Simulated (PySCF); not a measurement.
# CH5GaO: core binding energies at several levels of theory, part 2 of 2

PySCF 2.14.0. Atoms count from 0. The steps go on from the part before.

## Step 7: Core-electron binding energies: HF, X2C

What the job is given:

```
{"job": {"kind": "xps", "xc": "HF"}, "charge": 0, "multiplicity": 1}
C     -1.207044    -0.138977    -0.166888
O      0.034367    -0.758703    -0.030324
Ga     1.597688     0.067770     0.197820
H     -1.176099     0.956807    -0.003618
H     -1.926749    -0.561959     0.556811
H     -1.621517    -0.310768    -1.177265
H      2.806875    -0.906378     0.310613
H      1.546855     1.632751     0.260463
```

Method: delta-SCF UKS HF, pcX-2 on the ionised atom, pcseg-1 elsewhere, spin-free X2C.

What it wrote:

```text
ground state, core basis on atom 0 (C), 111 functions
  cycle   1  E = -2053.74706941  |g| = 5.48e-01
  cycle   2  E = -2053.79219945  |g| = 3.84e-01
  cycle   3  E = -2053.81968740  |g| = 4.92e-02
  cycle   4  E = -2053.82053035  |g| = 1.09e-02
  cycle   5  E = -2053.82057046  |g| = 2.37e-03
  cycle   6  E = -2053.82057277  |g| = 4.89e-04
  E(ground) = -2053.82057277 Eh
hole in C 1s of atom 0
  cycle   1  E = -2042.55006001  |g| = 1.48e+00
  cycle   2  E = -2042.90291654  |g| = 7.61e-01
  cycle   3  E = -2043.08525949  |g| = 1.19e-01
  cycle   4  E = -2043.09071233  |g| = 3.86e-02
  cycle   5  E = -2043.09155547  |g| = 1.87e-02
  cycle   6  E = -2043.09215821  |g| = 1.11e-02
  cycle   7  E = -2043.09252624  |g| = 3.55e-03
  cycle   8  E = -2043.09256065  |g| = 1.06e-03
  cycle   9  E = -2043.09256288  |g| = 4.64e-04
  E(ion) = -2043.09256288 Eh   <S^2> = 0.7952   hole on atom = 1.000   binding energy = 291.924 eV
ground state, core basis on atom 1 (O), 111 functions
  cycle   1  E = -2053.85348075  |g| = 3.80e-02
  cycle   2  E = -2053.85360674  |g| = 1.06e-02
  cycle   3  E = -2053.85362136  |g| = 6.18e-03
  cycle   4  E = -2053.85362754  |g| = 5.35e-04
  cycle   5  E = -2053.85362769  |g| = 1.99e-04
  E(ground) = -2053.85362769 Eh
hole in O 1s of atom 1
  cycle   1  E = -2033.31243530  |g| = 2.21e+00
  cycle   2  E = -2033.82761191  |g| = 1.21e+00
  cycle   3  E = -2034.14006544  |g| = 1.03e-01
  cycle   4  E = -2034.14321820  |g| = 2.13e-02
  cycle   5  E = -2034.14359337  |g| = 1.13e-02
  cycle   6  E = -2034.14373669  |g| = 3.98e-03
  cycle   7  E = -2034.14375867  |g| = 1.11e-03
  cycle   8  E = -2034.14376018  |g| = 3.28e-04
  E(ion) = -2034.14376018 Eh   <S^2> = 0.7701   hole on atom = 1.000   binding energy = 536.333 eV
```

It took 4.1 s on 1 thread of Arm Neoverse V1, shared host; peak memory 0.43 GiB.

The holes in one table. −ε is the ground-state orbital energy:

```csv
hole,stands for,environment,ΔSCF (eV),−ε (eV),⟨S²⟩
C1s on C0,C0,methyl carbon bonded to O,291.92,306.7,0.795
O1s on O1,O1,"oxygen bonded to C, Ga",536.33,559.0,0.770
```

## Step 8: Core holes by ΔSCF: SCAN, X2C

Settings changed since step 7:

```diff
@@ -1,2 +1,2 @@
-{"job": {"kind": "xps", "xc": "HF"}, "charge": 0, "multiplicity": 1}
+{"job": {"kind": "xps", "basis": "pcX-1"}, "charge": 0, "multiplicity": 1}
 C     -1.207044    -0.138977    -0.166888
```

Method: delta-SCF UKS SCAN, pcX-1 on the ionised atom, pcseg-1 elsewhere, spin-free X2C.

What it wrote:

```text
ground state, core basis on atom 0 (C), 90 functions
  cycle   1  E = -2055.91986769  |g| = 6.92e-01
  cycle   2  E = -2054.73048803  |g| = 2.25e+00
  cycle   3  E = -2056.01714088  |g| = 1.19e-01
  cycle   4  E = -2056.02144299  |g| = 4.90e-02
  cycle   5  E = -2056.02194615  |g| = 1.87e-02
  cycle   6  E = -2056.02204135  |g| = 3.92e-03
  cycle   7  E = -2056.02204603  |g| = 1.19e-03
  cycle   8  E = -2056.02204463  |g| = 1.10e-04
  E(ground) = -2056.28260977 Eh
hole in C 1s of atom 0
  cycle   1  E = -2044.74224583  |g| = 1.49e+00
  cycle   2  E = -2043.51473904  |g| = 2.07e+00
  cycle   3  E = -2045.18993250  |g| = 4.54e-01
  cycle   4  E = -2045.22970938  |g| = 3.92e-01
  cycle   5  E = -2045.28669960  |g| = 7.95e-02
  cycle   6  E = -2045.28917644  |g| = 1.32e-02
  cycle   7  E = -2045.28928232  |g| = 3.90e-03
  cycle   8  E = -2045.28930441  |g| = 1.65e-03
  cycle   9  E = -2045.28930516  |g| = 6.53e-04
  cycle  10  E = -2045.28930782  |g| = 1.21e-04
  E(ion) = -2045.54919739 Eh   <S^2> = 0.7710   hole on atom = 1.000   binding energy = 292.071 eV
ground state, core basis on atom 1 (O), 90 functions
  cycle   1  E = -2056.02559635  |g| = 4.41e-02
  cycle   2  E = -2056.02484282  |g| = 6.88e-02
  cycle   3  E = -2056.02592721  |g| = 2.11e-02
  cycle   4  E = -2056.02600524  |g| = 6.01e-03
  cycle   5  E = -2056.02601206  |g| = 3.64e-04
  E(ground) = -2056.28424313 Eh
hole in O 1s of atom 1
  cycle   1  E = -2035.44384614  |g| = 2.23e+00
  cycle   2  E = -2034.96152070  |g| = 2.21e+00
  cycle   3  E = -2036.22749697  |g| = 4.00e-01
  cycle   4  E = -2036.27223326  |g| = 7.47e-02
  cycle   5  E = -2036.27416009  |g| = 2.40e-02
  cycle   6  E = -2036.27440970  |g| = 7.26e-03
  cycle   7  E = -2036.27443440  |g| = 1.56e-03
  cycle   8  E = -2036.27443783  |g| = 5.65e-04
  cycle   9  E = -2036.27443866  |g| = 1.18e-04
  E(ion) = -2036.53424526 Eh   <S^2> = 0.7625   hole on atom = 1.000   binding energy = 537.425 eV
```

Wall time 5.2 s (1 thread of Arm Neoverse V1, shared host); peak memory 0.43 GiB.

Binding energies by hole, beside the orbital energy of the ground state; the difference holds orbital relaxation and, for a density functional, its self-interaction error:

```csv
hole,stands for,environment,ΔSCF (eV),−ε (eV),⟨S²⟩
C1s on C0,C0,methyl carbon bonded to O,292.07,274.6,0.771
O1s on O1,O1,"oxygen bonded to C, Ga",537.42,516.0,0.762
```

## Step 9: Core holes by ΔSCF: SCAN, X2C

Settings changed since step 8:

```diff
@@ -1,2 +1,2 @@
-{"job": {"kind": "xps", "basis": "pcX-1"}, "charge": 0, "multiplicity": 1}
+{"job": {"kind": "xps", "basis": "def2-TZVP"}, "charge": 0, "multiplicity": 1}
 C     -1.207044    -0.138977    -0.166888
```

Method: delta-SCF UKS SCAN, def2-TZVP on the ionised atom, pcseg-1 elsewhere, spin-free X2C.

What it wrote:

```text
ground state, core basis on atom 0 (C), 97 functions
  cycle   1  E = -2055.93700398  |g| = 6.99e-01
  cycle   2  E = -2054.70976129  |g| = 2.28e+00
  cycle   3  E = -2056.03638031  |g| = 1.25e-01
  cycle   4  E = -2056.04088828  |g| = 5.73e-02
  cycle   5  E = -2056.04153619  |g| = 2.24e-02
  cycle   6  E = -2056.04166912  |g| = 4.10e-03
  cycle   7  E = -2056.04167566  |g| = 1.22e-03
  cycle   8  E = -2056.04167336  |g| = 1.31e-04
  E(ground) = -2056.30256798 Eh
hole in C 1s of atom 0
  cycle   1  E = -2044.76145804  |g| = 1.46e+00
  cycle   2  E = -2043.58475651  |g| = 1.93e+00
  cycle   3  E = -2045.18190274  |g| = 4.77e-01
  cycle   4  E = -2045.23957340  |g| = 3.82e-01
  cycle   5  E = -2045.29317702  |g| = 7.81e-02
  cycle   6  E = -2045.29561333  |g| = 1.52e-02
  cycle   7  E = -2045.29575087  |g| = 4.01e-03
  cycle   8  E = -2045.29577396  |g| = 1.87e-03
  cycle   9  E = -2045.29577911  |g| = 7.13e-04
  cycle  10  E = -2045.29577744  |g| = 1.49e-04
  E(ion) = -2045.55571988 Eh   <S^2> = 0.7701   hole on atom = 1.000   binding energy = 292.437 eV
ground state, core basis on atom 1 (O), 97 functions
  cycle   1  E = -2056.06760662  |g| = 6.74e-02
  cycle   2  E = -2056.06327861  |g| = 1.62e-01
  cycle   3  E = -2056.06842767  |g| = 1.16e-02
  cycle   4  E = -2056.06845785  |g| = 2.64e-03
  cycle   5  E = -2056.06845662  |g| = 7.94e-04
  cycle   6  E = -2056.06845718  |g| = 1.32e-04
  E(ground) = -2056.32700857 Eh
hole in O 1s of atom 1
  cycle   1  E = -2035.48027210  |g| = 2.15e+00
  cycle   2  E = -2035.03267163  |g| = 1.99e+00
  cycle   3  E = -2036.22039917  |g| = 4.74e-01
  cycle   4  E = -2036.29242791  |g| = 8.04e-02
  cycle   5  E = -2036.29477958  |g| = 2.48e-02
  cycle   6  E = -2036.29507509  |g| = 5.00e-03
  cycle   7  E = -2036.29508729  |g| = 1.45e-03
  cycle   8  E = -2036.29508801  |g| = 5.07e-04
  cycle   9  E = -2036.29508831  |g| = 9.70e-05
  E(ion) = -2036.55476914 Eh   <S^2> = 0.7623   hole on atom = 1.000   binding energy = 538.030 eV
```

Run time: 6.1 s. Hardware: 1 thread of Arm Neoverse V1, shared host; peak memory 0.43 GiB.

Binding energies by hole, beside the orbital energy of the ground state; the difference holds orbital relaxation and, for a density functional, its self-interaction error:

| hole | stands for | environment | ΔSCF (eV) | −ε (eV) | ⟨S²⟩ |
| --- | --- | --- | --- | --- | --- |
| C1s on C0 | C0 | methyl carbon bonded to O | 292.44 | 274.6 | 0.770 |
| O1s on O1 | O1 | oxygen bonded to C, Ga | 538.03 | 516.2 | 0.762 |

## Step 10: Core-electron binding energies: SCAN, non-relativistic

Settings changed since step 9:

```diff
@@ -1,2 +1,2 @@
-{"job": {"kind": "xps", "basis": "def2-TZVP"}, "charge": 0, "multiplicity": 1}
+{"job": {"kind": "xps", "x2c": false}, "charge": 0, "multiplicity": 1}
 C     -1.207044    -0.138977    -0.166888
```

Method: delta-SCF UKS SCAN, pcX-2 on the ionised atom, pcseg-1 elsewhere, non-relativistic.

What it wrote:

```text
ground state, core basis on atom 0 (C), 111 functions
  cycle   1  E = -2040.73035054  |g| = 7.13e-01
  cycle   2  E = -2039.51395579  |g| = 2.28e+00
  cycle   3  E = -2040.83193993  |g| = 1.44e-01
  cycle   4  E = -2040.83750670  |g| = 6.39e-02
  cycle   5  E = -2040.83831892  |g| = 2.32e-02
  cycle   6  E = -2040.83845862  |g| = 5.02e-03
  cycle   7  E = -2040.83846501  |g| = 1.40e-03
  cycle   8  E = -2040.83846882  |g| = 1.37e-04
  E(ground) = -2041.09888238 Eh
hole in C 1s of atom 0
  cycle   1  E = -2029.55936429  |g| = 1.49e+00
  cycle   2  E = -2028.25897099  |g| = 2.13e+00
  cycle   3  E = -2030.01053735  |g| = 4.53e-01
  cycle   4  E = -2030.04714299  |g| = 4.02e-01
  cycle   5  E = -2030.10685674  |g| = 8.17e-02
  cycle   6  E = -2030.10938542  |g| = 1.42e-02
  cycle   7  E = -2030.10950056  |g| = 4.90e-03
  cycle   8  E = -2030.10952511  |g| = 2.02e-03
  cycle   9  E = -2030.10953227  |g| = 8.79e-04
  cycle  10  E = -2030.10953087  |g| = 1.54e-04
  E(ion) = -2030.36926457 Eh   <S^2> = 0.7717   hole on atom = 1.000   binding energy = 291.968 eV
ground state, core basis on atom 1 (O), 111 functions
  cycle   1  E = -2040.86626326  |g| = 7.49e-02
  cycle   2  E = -2040.86302012  |g| = 1.42e-01
  cycle   3  E = -2040.86682211  |g| = 2.35e-02
  cycle   4  E = -2040.86691822  |g| = 5.82e-03
  cycle   5  E = -2040.86692593  |g| = 1.13e-03
  cycle   6  E = -2040.86692480  |g| = 1.71e-04
  E(ground) = -2041.12508690 Eh
hole in O 1s of atom 1
  cycle   1  E = -2020.29422421  |g| = 2.23e+00
  cycle   2  E = -2019.81040576  |g| = 2.24e+00
  cycle   3  E = -2021.09199718  |g| = 3.85e-01
  cycle   4  E = -2021.13173423  |g| = 7.35e-02
  cycle   5  E = -2021.13355588  |g| = 2.64e-02
  cycle   6  E = -2021.13386553  |g| = 7.19e-03
  cycle   7  E = -2021.13389356  |g| = 1.59e-03
  cycle   8  E = -2021.13389458  |g| = 6.10e-04
  cycle   9  E = -2021.13389392  |g| = 1.26e-04
  E(ion) = -2021.39288355 Eh   <S^2> = 0.7630   hole on atom = 1.000   binding energy = 536.941 eV
```

It took 6.4 s on 1 thread of Arm Neoverse V1, shared host; peak memory 0.43 GiB.

Binding energies by hole, beside the orbital energy of the ground state; the difference holds orbital relaxation and, for a density functional, its self-interaction error:

```csv
hole,stands for,environment,ΔSCF (eV),−ε (eV),⟨S²⟩
C1s on C0,C0,methyl carbon bonded to O,291.97,274.6,0.772
O1s on O1,O1,"oxygen bonded to C, Ga",536.94,515.9,0.763
```

## Step 11: Summary of results

What follows sums up all 2 parts.

| quantity | value |
| --- | --- |
| point group | C1 |
| rotational constants (main isotopes) | 39.46, 3.95, 3.67 GHz |
| C1s binding energies, SCAN/pcX-2 | C0 292.06 eV |
| O1s binding energies, SCAN/pcX-2 | O1 537.32 eV |
| C1s binding energies, B3LYP/pcX-2 | C0 292.13 eV |
| O1s binding energies, B3LYP/pcX-2 | O1 537.08 eV |
| C1s binding energies, PBE0/pcX-2 | C0 291.50 eV |
| O1s binding energies, PBE0/pcX-2 | O1 536.57 eV |
| C1s binding energies, PBE/pcX-2 | C0 291.14 eV |
| O1s binding energies, PBE/pcX-2 | O1 536.43 eV |
| C1s binding energies, HF/pcX-2 | C0 291.92 eV |
| O1s binding energies, HF/pcX-2 | O1 536.33 eV |
| C1s binding energies, SCAN/pcX-1 | C0 292.07 eV |
| O1s binding energies, SCAN/pcX-1 | O1 537.42 eV |
| C1s binding energies, SCAN/def2-TZVP | C0 292.44 eV |
| O1s binding energies, SCAN/def2-TZVP | O1 538.03 eV |
| C1s binding energies, SCAN/pcX-2, non-relativistic | C0 291.97 eV |
| O1s binding energies, SCAN/pcX-2, non-relativistic | O1 536.94 eV |

**Reading.** Single values in the summary come from the first run of each kind that ended normally (SCAN/pcX-2), which need not be the best level. Relaxing lowered the energy by 0.380 eV in 8 steps; the close pair that moved most is O1–Ga2, from 1.681 to 1.783 Å. No frequency check was run at this level, so the end point may be a saddle.
